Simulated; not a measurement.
# Ir3C: a trial structure relaxed

Where does Ir3C go from the start given, A15 type (Pm-3n, No. 223)?

Program: an electronic-structure code. Level of theory: DFT PBE, scalar-relativistic, plane waves, PAW. These are calculated values, not measurements.

## (1) The structure to begin with

It takes space group Pm-3n (No. 223, cubic). The conventional cell has a = 4.628 Å, b = 4.628 Å, c = 4.628 Å, α = 90.00°, β = 90.00°, γ = 90.00°. Ir (site symmetry -4m2) has 2 Ir at 2.31 Å and 4 C at 2.59 Å as nearest neighbours. C (site symmetry m-3) is surrounded by 12 Ir at 2.59 Å.

As a file:

```
Ir C
1.0
     4.62769    0.00000    0.00000
     0.00000    4.62769    0.00000
     0.00000    0.00000    4.62769
Ir C
6 2
Direct
  0.00000 0.50000 0.25000
  0.00000 0.50000 0.75000
  0.25000 0.00000 0.50000
  0.75000 0.00000 0.50000
  0.50000 0.75000 0.00000
  0.50000 0.25000 0.00000
  0.00000 0.00000 0.00000
  0.50000 0.50000 0.50000
```

This is candidate A: A15 type (Pm-3n, No. 223).

## (2) Quick check of gap, pressure and forces (candidate A)

Contents of input.yaml:

```yaml
crystal:
  lattice:
    - [4.6276869397, 0.0, 0.0]
    - [0.0, 4.6276869397, 0.0]
    - [0.0, 0.0, 4.6276869397]
  atoms:
    - { symbol: Ir, position: [0.0, 0.5, 0.25] }
    - { symbol: Ir, position: [0.0, 0.5, 0.75] }
    - { symbol: Ir, position: [0.25, 0.0, 0.5] }
    - { symbol: Ir, position: [0.75, 0.0, 0.5] }
    - { symbol: Ir, position: [0.5, 0.75, 0.0] }
    - { symbol: Ir, position: [0.5, 0.25, 0.0] }
    - { symbol: C, position: [0.0, 0.0, 0.0] }
    - { symbol: C, position: [0.5, 0.5, 0.5] }
basis:
  ecutwfc: 420
kpoints:
  mp_grid: { grid: [4, 4, 4] }
hamiltonian:
  xc: pbe
scf:
  occupations: { method: gaussian, width: 0.1 }
  lower_state_search: "off"
output:
  forces: true
  stress: true
  eigenvalues: true
```

Command:

```console
dft run input.yaml --threads 1 --pin off --max-ram 2560MiB --backend cpu --events-out ev --progress --plain --runs-dir out
```

What it wrote, cut to the lines that bear on the results:

```text
[...]
SCF converged after 6 iterations
Free energy (F): -72096.270789 eV
[...]
E sigma→0 (E₀):  -72096.247714 eV
Entropy (-TS):   -0.046150 eV (-5.769 meV/atom)
Fermi energy:    23.773343 eV
[...]
--- Forces (eV/Å), atoms counted from 1 ---
  atom   1  Ir    -0.00000000    -0.00000000    -0.00000000
  atom   2  Ir    -0.00000000     0.00000000    -0.00000000
  atom   3  Ir     0.00000000     0.00000000     0.00000000
  atom   4  Ir     0.00000000    -0.00000000     0.00000000
  atom   5  Ir    -0.00000000    -0.00000000     0.00000000
  atom   6  Ir     0.00000000    -0.00000000     0.00000000
  atom   7  C     -0.00000000     0.00000000     0.00000000
  atom   8  C      0.00000000    -0.00000000     0.00000000
[...]
--- Stress (GPa, compression-positive) ---
       38.954463      -0.000000       0.000000
        0.000000      38.954463       0.000000
        0.000000       0.000000      38.954463
  P = ⅓ Tr σ = 38.9545 GPa (389.545 kbar)
--- Band table (eV; the first three rows and the last of 10) ---
[...]
```

It took 3.7 s on 1 thread of Arm Neoverse V2, shared host; peak memory 0.35 GiB.

Read-out: pressure 39.0 GPa, largest force 0.00 eV/Å, gap on this mesh none (metal). Stress or forces are large, so a loose relaxation on a coarse mesh comes first.

(Part 1 of 4 ends here.)
